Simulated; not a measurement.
# SnPbO2: the cell at several levels of theory

Cell and atoms of SnPbO2 (litharge host) are relaxed in turn with PBE-D3(BJ) and r2SCAN+rVV10. This is a trial cell built on a prototype, not taken from a measured structure, and it needn't be the compound's ground state.

The runs shown are made with an electronic-structure code. PAW datasets, plane waves, zero pressure. (Calculated; spin-unpolarised; the phase may be known or hypothetical.)

## 1. Starting point

It is tetragonal, P4mm (No. 99); conventional cell a = 3.850 Å, c = 4.934 Å, 18.28 Å³ an atom. Around Pb lie 4 O at 2.25 Å; around Sn lie 4 O at 2.25 Å; around O lie 2 Pb at 2.25 Å and 2 Sn at 2.25 Å.

Structure file:

```cif
data_structure
_symmetry_space_group_name_H-M 'P 1'
_symmetry_Int_Tables_number 1
_cell_length_a 3.8501
_cell_length_b 3.8501
_cell_length_c 4.9336
_cell_angle_alpha 90.000
_cell_angle_beta 90.000
_cell_angle_gamma 90.000
_cell_volume 73.13
loop_
_atom_site_label
_atom_site_type_symbol
_atom_site_fract_x
_atom_site_fract_y
_atom_site_fract_z
_atom_site_occupancy
Pb1 Pb 0.00000 0.00000 0.23537 1
Sn1 Sn 0.50000 0.50000 0.76463 1
O1 O 0.50000 0.00000 0.00000 1
O2 O 0.00000 0.50000 0.00000 1
```

## 2. PBE-D3(BJ): cell and atoms

Input file input.yaml:

```yaml
crystal:
  lattice:
    - [3.85009867, 0.0, 0.0]
    - [0.0, 3.85009867, 0.0]
    - [0.0, 0.0, 4.93356111]
  atoms:
    - { symbol: Pb, position: [0.0, 0.0, 0.23537386] }
    - { symbol: Sn, position: [0.5, 0.5, 0.76462614] }
    - { symbol: O, position: [0.5, 0.0, 0.0] }
    - { symbol: O, position: [0.0, 0.5, 0.0] }
kpoints:
  mp_grid: { grid: [6, 6, 6] }
hamiltonian:
  xc: pbe
  dispersion: d3bj
scf:
  occupations: { method: fermi_dirac, width: 0.02 }
relax:
  f_tol: 0.005
  cell: {}
```

Run with:

```bash
dft run input.yaml --threads 4 --pin off --max-ram 6451MiB --backend cpu --events-out ev --progress --plain --runs-dir out
```

The program printed:

```text
Warning: RAYON_NUM_THREADS=4 ignored (pool sized by the plan → 4); use --threads N
Engine: dft, aarch64-unknown-linux-gnu
Pseudopotentials: kind: paw
Pseudopotential: Pb, paw, valence charge 14, recommended cutoff 420 eV (normal), Pb.paw
Pseudopotential: Sn, paw, valence charge 14, recommended cutoff 420 eV (normal), Sn.paw
Pseudopotential: O, paw, valence charge 6, recommended cutoff 420 eV (normal), O.paw
Functional definition: PBE
  parameter kappa = 0.804
  parameter beta = 0.06672455060314922
  exchange = pbe_x(kappa = kappa, mu = beta*pi^2/3)
  correlation = pbe_c(beta = beta)
Crystal: 4 atoms, lattice volume = 73.131 Å³
Basis set: ecut = 420 eV, 1441 PW (Γ), exchange–correlation on 54×54×72 points (8 copies of the dense FFT grid, shifted against one another)
Bands: 24, of which v1, the nominal top of the filled ones, is band 20 counted from 1 (19 counted from 0)
Symmetry: 8 space group operations
Space group: P4mm (ITA 99), of the structure as read, at distance tolerance 4.2e-5 Å
k-points: 40 of 216 (time reversal used)
Non-local potential: Pb, projectors of the file, l = 0: 2, l = 1: 2, l = 2: 2, l = 3: 2
Non-local potential: Sn, projectors of the file, l = 0: 2, l = 1: 2, l = 2: 2, l = 3: 2
Non-local potential: O, projectors of the file, l = 0: 2, l = 1: 2, l = 2: 1
PAW form: soft (Blöchl's): semilocal exchange-correlation on the pseudo side does not see the compensation charge
PAW one-centre angular grid: Pb, 590 points (default); XC on 64 Gauss nodes
PAW one-centre angular grid: Sn, 590 points (default); XC on 64 Gauss nodes
PAW one-centre angular grid: O, 110 points (default); XC on 64 Gauss nodes
Initial density: superposition of atomic densities (neutral atoms: chi_scale 0, normalization atom), corrected by the library's trained network
Initial wavefunctions: pseudopotential atomic-orbital guess
Functional: x = pbe(κ = 0.804, μ = 0.2195149727645171), c = pbe(β = 0.06672455060314922)
SCF iter   1: F=—  HF=-19066.022950 eV  |F-HF|=—  |Δ(HF+E_count)|=         —  Δρ=1.67e-3  dr2=1.37e-3  ethr=1.77e-3  ⟨swp⟩=6.5  Hψ=4822  notcnv=0
preconditioner: auto → Resta (q_TF=auto, 2.467 Å⁻¹)  ε∞=3.7  [insulator: Δε(μ)=0.671 eV  Ē_g=16.867 eV  σ=0.020 eV  W_gap=1.00  n_scr=18 (ndim 8)  ℏωp=27.5 eV  f_vac=0.025  D(μ)=0.00/eV (n_scr^D=0)  ε∞_Penn≈3.7]
SCF iter   2: F=—  HF=-19066.022365 eV  |F-HF|=—  |Δ(HF+E_count)|=   5.85e-4  Δρ=1.01e-3  dr2=5.60e-4  ethr=3.42e-6  ⟨swp⟩=2.0  Hψ=2236  notcnv=0
SCF iter   3: F=—  HF=-19066.022604 eV  |F-HF|=—  |Δ(HF+E_count)|=   2.40e-4  Δρ=4.71e-4  dr2=1.48e-4  ethr=1.40e-6  ⟨swp⟩=2.0  Hψ=1912  notcnv=0
SCF iter   4: F=—  HF=-19066.022575 eV  |F-HF|=—  |Δ(HF+E_count)|=   2.94e-5  Δρ=1.91e-4  dr2=2.32e-5  ethr=3.69e-7  ⟨swp⟩=2.2  Hψ=1710  notcnv=0
SCF iter   5: F=—  HF=-19066.022550 eV  |F-HF|=—  |Δ(HF+E_count)|=   2.48e-5  Δρ=1.18e-4  dr2=8.84e-6  ethr=5.81e-8  ⟨swp⟩=2.0  Hψ=1713  notcnv=0
SCF iter   6: F=—  HF=-19066.022551 eV  |F-HF|=—  |Δ(HF+E_count)|=   5.03e-7  Δρ=3.08e-5  dr2=6.27e-7  ethr=2.21e-8  ⟨swp⟩=2.0  Hψ=1758  notcnv=0
SCF iter   7: F=-19066.022551 eV  HF=-19066.022551 eV  |F-HF|=7.40e-8  |Δ(HF+E_count)|=   6.47e-8  Δρ=1.22e-5  dr2=8.92e-8  ethr=2.50e-10  ⟨swp⟩=3.8  Hψ=4060  notcnv=0
SCF 1 converged in 7 iterations: F = -19066.022551 eV  dr2 = 8.92e-8
relax step   1: F+E_penalty+E_count = -19066.02255054 eV  Δ(F+E_penalty+E_count) = +0.000e0 eV  max|allowed force component| = 1.951e0 eV/Å  Δτ_max = 0.0000 Å  P = +5.434 GPa  Ω = 73.131 Å³  (7 SCF iters, dr2 threshold 1.00e-7 eV, accepted)
Crystal: 4 atoms, lattice volume = 76.100 Å³
Basis set: ecut = 420 eV, 1521 PW (Γ), exchange–correlation on 54×54×72 points (8 copies of the dense FFT grid, shifted against one another)
Initial density: handed on by an earlier stage of this run
Initial wavefunctions: those handed on with the density
iter 1 solved again at ethr=1.20e-4 eV; its pass at ethr=3.10e-3 eV (dr2=4.79e-2 eV) is discarded
SCF iter   1: F=—  HF=-19066.220638 eV  |F-HF|=—  |Δ(HF+E_count)|=         —  Δρ=7.14e-3  dr2=4.71e-2  ethr=1.20e-4  ⟨swp⟩=1.7  Hψ=6173  notcnv=0
preconditioner: auto → Resta (q_TF=auto, 2.451 Å⁻¹)  ε∞=3.7  [insulator: Δε(μ)=0.616 eV  Ē_g=16.527 eV  σ=0.020 eV  W_gap=1.00  n_scr=18 (ndim 8)  ℏωp=26.9 eV  f_vac=0.033  D(μ)=0.00/eV (n_scr^D=0)  ε∞_Penn≈3.7]
SCF iter   2: F=—  HF=-19066.210958 eV  |F-HF|=—  |Δ(HF+E_count)|=   9.68e-3  Δρ=3.36e-3  dr2=1.45e-2  ethr=1.18e-4  ⟨swp⟩=2.9  Hψ=1655  notcnv=0
SCF iter   3: F=—  HF=-19066.208960 eV  |F-HF|=—  |Δ(HF+E_count)|=   2.00e-3  Δρ=2.84e-3  dr2=5.31e-3  ethr=3.62e-5  ⟨swp⟩=2.4  Hψ=1604  notcnv=0
SCF iter   4: F=—  HF=-19066.208042 eV  |F-HF|=—  |Δ(HF+E_count)|=   9.18e-4  Δρ=6.03e-4  dr2=2.60e-4  ethr=1.33e-5  ⟨swp⟩=2.0  Hψ=1430  notcnv=0
SCF iter   5: F=—  HF=-19066.208210 eV  |F-HF|=—  |Δ(HF+E_count)|=   1.69e-4  Δρ=1.34e-4  dr2=1.86e-5  ethr=6.50e-7  ⟨swp⟩=2.0  Hψ=1240  notcnv=0
SCF iter   6: F=—  HF=-19066.208228 eV  |F-HF|=—  |Δ(HF+E_count)|=   1.76e-5  Δρ=4.03e-5  dr2=1.43e-6  ethr=4.65e-8  ⟨swp⟩=2.0  Hψ=1755  notcnv=0
SCF iter   7: F=-19066.208230 eV  HF=-19066.208230 eV  |F-HF|=1.53e-7  |Δ(HF+E_count)|=   2.51e-6  Δρ=1.09e-5  dr2=9.17e-8  ethr=1.00e-9  ⟨swp⟩=5.0  Hψ=3810  notcnv=0
SCF 2 converged in 7 iterations: F = -19066.208230 eV  dr2 = 9.17e-8
relax step   2: F+E_penalty+E_count = -19066.20823044 eV  Δ(F+E_penalty+E_count) = -1.857e-1 eV  max|allowed force component| = 5.138e-1 eV/Å  Δτ_max = 0.0971 Å  P = -1.588 GPa  Ω = 76.100 Å³  energy of the carried Pulay correction = -7.024e-3 eV  (7 SCF iters, dr2 threshold 4.00e-7 eV, accepted)
Crystal: 4 atoms, lattice volume = 76.814 Å³
iter 1 solved again at ethr=4.90e-5 eV; its pass at ethr=3.10e-3 eV (dr2=1.96e-2 eV) is discarded
SCF iter   1: F=—  HF=-19066.200128 eV  |F-HF|=—  |Δ(HF+E_count)|=         —  Δρ=6.37e-3  dr2=2.04e-2  ethr=4.90e-5  ⟨swp⟩=1.9  Hψ=5985  notcnv=0
preconditioner: auto → Resta (q_TF=auto, 2.447 Å⁻¹)  ε∞=3.6  [insulator: Δε(μ)=0.979 eV  Ē_g=16.659 eV  σ=0.020 eV  W_gap=1.00  n_scr=18 (ndim 8)  ℏωp=26.8 eV  f_vac=0.027  D(μ)=0.00/eV (n_scr^D=0)  ε∞_Penn≈3.6]
SCF iter   2: F=—  HF=-19066.194501 eV  |F-HF|=—  |Δ(HF+E_count)|=   5.63e-3  Δρ=2.65e-3  dr2=3.34e-3  ethr=4.90e-5  ⟨swp⟩=2.2  Hψ=1932  notcnv=0
SCF iter   3: F=—  HF=-19066.193831 eV  |F-HF|=—  |Δ(HF+E_count)|=   6.69e-4  Δρ=1.38e-3  dr2=1.04e-3  ethr=8.34e-6  ⟨swp⟩=2.5  Hψ=1868  notcnv=0
SCF iter   4: F=—  HF=-19066.193684 eV  |F-HF|=—  |Δ(HF+E_count)|=   1.47e-4  Δρ=3.34e-4  dr2=1.06e-4  ethr=2.61e-6  ⟨swp⟩=2.0  Hψ=1253  notcnv=0
SCF iter   5: F=—  HF=-19066.193712 eV  |F-HF|=—  |Δ(HF+E_count)|=   2.81e-5  Δρ=7.87e-5  dr2=6.01e-6  ethr=2.65e-7  ⟨swp⟩=2.0  Hψ=1239  notcnv=0
SCF iter   6: F=-19066.193716 eV  HF=-19066.193716 eV  |F-HF|=3.17e-7  |Δ(HF+E_count)|=   3.68e-6  Δρ=1.77e-5  dr2=2.95e-7  ethr=1.00e-9  ⟨swp⟩=4.0  Hψ=4580  notcnv=0
SCF 3 converged in 6 iterations: F = -19066.193716 eV  dr2 = 2.95e-7
relax step   3: F+E_penalty+E_count = -19066.19371611 eV  Δ(F+E_penalty+E_count) = +1.451e-2 eV  max|allowed force component| = 6.464e-1 eV/Å  Δτ_max = 0.0705 Å  P = +0.122 GPa  Ω = 76.814 Å³  energy of the carried Pulay correction = -8.671e-3 eV  (6 SCF iters, dr2 threshold 4.00e-7 eV, rejected (line search))
[... 14 lines left out ...]
relax step   4: F+E_penalty+E_count = -19066.22234144 eV  Δ(F+E_penalty+E_count) = -1.411e-2 eV  max|allowed force component| = 3.455e-2 eV/Å  Δτ_max = 0.0194 Å  P = -0.259 GPa  Ω = 75.343 Å³  energy of the carried Pulay correction = -5.259e-3 eV  (9 SCF iters, accepted)
[... 10 lines left out ...]
relax step   5: F+E_penalty+E_count = -19066.22429005 eV  Δ(F+E_penalty+E_count) = -1.949e-3 eV  max|allowed force component| = 1.673e-2 eV/Å  Δτ_max = 0.0084 Å  P = +0.052 GPa  Ω = 74.760 Å³  energy of the carried Pulay correction = -3.889e-3 eV  (5 SCF iters, dr2 threshold 1.94e-7 eV, accepted)
[... 9 lines left out ...]
relax step   6: F+E_penalty+E_count = -19066.22433945 eV  Δ(F+E_penalty+E_count) = -4.940e-5 eV  max|allowed force component| = 3.807e-3 eV/Å  Δτ_max = 0.0013 Å  P = +0.018 GPa  Ω = 74.750 Å³  energy of the carried Pulay correction = -3.863e-3 eV  (5 SCF iters, dr2 threshold 1.75e-8 eV, accepted)
[... 9 lines left out ...]
relax step   7: F+E_penalty+E_count = -19066.22918473 eV  Δ(F+E_penalty+E_count) = -4.845e-3 eV  max|allowed force component| = 4.408e-3 eV/Å  Δτ_max = 0.0000 Å  P = +0.117 GPa  Ω = 74.750 Å³  stress off target by 1.70e-1 GPa  SCF on the basis re-selected at this cell (its energy is not comparable with the rows above)  (6 SCF iters)
[... 11 lines left out ...]
relax step   8: F+E_penalty+E_count = -19066.22904948 eV  Δ(F+E_penalty+E_count) = +1.353e-4 eV  max|allowed force component| = 5.096e-3 eV/Å  Δτ_max = 0.0008 Å  P = +0.020 GPa  Ω = 74.837 Å³  energy of the carried Pulay correction = -2.145e-4 eV  (5 SCF iters, dr2 threshold 7.26e-8 eV, accepted)
[... 9 lines left out ...]
relax step   9: F+E_penalty+E_count = -19066.22905672 eV  Δ(F+E_penalty+E_count) = -7.231e-6 eV  max|allowed force component| = 1.735e-4 eV/Å  Δτ_max = 0.0005 Å  P = -0.002 GPa  Ω = 74.836 Å³  energy of the carried Pulay correction = -2.148e-4 eV  (5 SCF iters, dr2 threshold 1.62e-9 eV, accepted)
iter 1 solved again at ethr=2.22e-7 eV; its pass at ethr=3.10e-3 eV (dr2=8.87e-5 eV) is discarded
SCF iter   1: F=—  HF=-19066.229306 eV  |F-HF|=—  |Δ(HF+E_count)|=         —  Δρ=5.79e-5  dr2=6.46e-8  ethr=2.22e-7  ⟨swp⟩=3.2  Hψ=7387  notcnv=0
eigensolver tolerance schedule: the retry pair's looser diagonalisation over-reported the residual by 1371.54 of it (diagonalisation noise at 0.11 of the residual, at the tolerance the schedule requests for it); recorded, not acted on — ethr = c·dr2/N_el stays at c = 1.0e-1
SCF iter   2: F=—  HF=-19066.229356 eV  |F-HF|=—  |Δ(HF+E_count)|=   5.01e-5  Δρ=2.93e-5  dr2=1.70e-8  ethr=1.62e-10  ⟨swp⟩=3.0  Hψ=2035  notcnv=0
SCF iter   3: F=—  HF=-19066.229367 eV  |F-HF|=—  |Δ(HF+E_count)|=   1.16e-5  Δρ=3.12e-6  dr2=5.93e-9  ethr=4.25e-11  ⟨swp⟩=2.0  Hψ=1552  notcnv=0
SCF iter   4: F=—  HF=-19066.229367 eV  |F-HF|=—  |Δ(HF+E_count)|=   1.03e-8  Δρ=8.06e-7  dr2=1.15e-10  ethr=1.48e-11  ⟨swp⟩=2.0  Hψ=1203  notcnv=0
SCF iter   5: F=-19066.229367 eV  HF=-19066.229367 eV  |F-HF|=7.28e-11  |Δ(HF+E_count)|=   5.76e-9  Δρ=2.30e-7  dr2=3.04e-11  ethr=1.00e-12  ⟨swp⟩=5.2  Hψ=3797  notcnv=0
SCF 10 converged in 5 iterations: F = -19066.229367 eV  dr2 = 3.04e-11
relax step  10: F+E_penalty+E_count = -19066.22936729 eV  Δ(F+E_penalty+E_count) = -3.106e-4 eV  max|allowed force component| = 1.988e-4 eV/Å  Δτ_max = 0.0000 Å  P = +0.000 GPa  Ω = 74.836 Å³  stress off target by 8.96e-3 GPa  SCF on the basis re-selected at this cell (its energy is not comparable with the rows above)  (5 SCF iters)
basis re-selected at this cell: Δ(F+E_penalty+E_count) = -3.106e-4 eV, ΔP = +0.002 GPa vs the last step (what re-selecting the basis moved, of the pressure what is left beyond the Pulay correction that the steps carried, after the strain that the cell walked since its last selection, with what the two solves' SCF thresholds leave and, on support functions, any second-order correction that the steps lacked; it is no measure of the basis error at this ecutwfc). This SCF's stress stands 8.96e-3 GPa from its target on what of the cell is left free (relax.cell.stress_tol is 5.00e-2 GPa) and its largest allowed force component is 1.99e-4 eV/Å (relax.f_tol is 5.00e-3 eV/Å): within both
SCF converged after 5 iterations
Free energy (F): -19066.229367 eV
Harris-Foulkes:  -19066.229367 eV  (|F-HF|=7.28e-11)
Internal energy: -19066.229367 eV  (E = F + TS)
E sigma→0 (E₀):  -19066.229367 eV
Fermi energy:    9.418840 eV
--- Per-component energies (eV) ---
  E_band       = -144.740487
  E_kinetic    = 825.037793
  E_local      = -2853.725204  (includes V_loc(G=0)·N_el)
  E_nonlocal   = 415.160685
  E_hartree    = 1323.885530
  E_xc         = -750.601685
  E_vxc        = -416.412277  (∫ρ·V_xc dr)
  E_paw        = -14858.986278  (= ΣΔE_a)
  E_vpaw       = -762.577524  (= ΣTr[D̂ρ^β])
  E_aug_tail   = 0.004816  (compensation charges beyond the density's cutoff)
  E_ewald      = -3166.057749
  E_disp       = -0.947277  (pairwise vdW)
  E_smearing   = -0.000000  (= −TS)
  E_closure    = 0.000000  (closes the sum)
  Σ components = -19066.229367   (vs F -19066.229367, Δ=0.00e0)
--- Forces (eV/Å), atoms counted from 1 ---
  atom   1  Pb    -0.00000000     0.00000000    -0.00013739
  atom   2  Sn     0.00000000     0.00000000     0.00019848
  atom   3  O     -0.00000000     0.00000000    -0.00003118
  atom   4  O      0.00000000     0.00000000    -0.00003118
  max |Σ_I F_I| component: 1.27e-6 eV/Å
--- Stress (GPa, compression-positive) ---
        0.004917       0.000000      -0.000000
        0.000000       0.004917       0.000000
       -0.000000       0.000000      -0.008962
  P = ⅓ Tr σ = 0.0003 GPa (0.003 kbar)
--- Relaxed structure (8 steps of the walk, 7 accepted, 2 SCFs on fresh bases) ---
  F+E_penalty+E_count = -19066.22936729 eV   max|allowed force component| = 1.988e-4 eV/Å   (the final SCF, on the basis selected at the relaxed cell)
  cell:  # Å, volume = 74.8358 Å³
    - [3.917354648652602, 0.0, -1.3298588004006426e-32]
    - [0.0, 3.917354648652602, 0.0]
    - [-1.704096497726346e-32, 0.0, 4.876670042984874]
  atoms:
    - { symbol: Pb, position: [2.501143619245523e-34, 0.0, 0.25630722652736054] }
    - { symbol: Sn, position: [0.5, 0.5, 0.7720647863394977] }
    - { symbol: O, position: [0.5, 0.0, -0.014186006433429219] }
    - { symbol: O, position: [-3.0013723430946294e-34, 0.5, -0.014186006433429219] }
```

Run time: 19 s. Hardware: 4 threads of Arm Neoverse V1, shared host; peak memory 0.46 GiB.

Step by step:

| step | energy change (meV/atom) | largest force (eV/Å) | pressure (GPa) | volume (Å³/atom) |
| --- | --- | --- | --- | --- |
| 1 | 0.0 | 1.9513 | 5.43 | 18.283 |
| 2 | -46.4 | 0.5138 | -1.59 | 19.025 |
| 3* | -42.8 | 0.6464 | 0.12 | 19.203 |
| 4 | -49.9 | 0.0346 | -0.26 | 18.836 |
| 5 | -50.4 | 0.0167 | 0.05 | 18.690 |
| 6 | -50.4 | 0.0038 | 0.02 | 18.687 |
| 7 | -51.7 | 0.0044 | 0.12 | 18.687 |
| 8 | -51.6 | 0.0051 | 0.02 | 18.709 |
| 9 | -51.6 | 0.0002 | 0.00 | 18.709 |
| 10 | -51.7 | 0.0002 | 0.00 | 18.709 |

A star marks a trial step that the optimiser took back.

Steps 7, 10 solve the same cell on a plane-wave basis chosen anew, so the energy can jump there without a move.

The table lists every geometry solved, with passes on a fresh basis, whose energies don't compare exactly with the rows above.

|  | before | after | change |
| --- | --- | --- | --- |
| a (Å) | 3.850 | 3.917 | +1.75 % |
| c (Å) | 4.934 | 4.877 | -1.15 % |
| volume (Å³/atom) | 18.283 | 18.709 | +2.33 % |
| shortest distance (Å) | 2.248 | 2.219 | -1.31 % |
| space group | P4mm | P4mm | same |

[end of part 1 of 2]
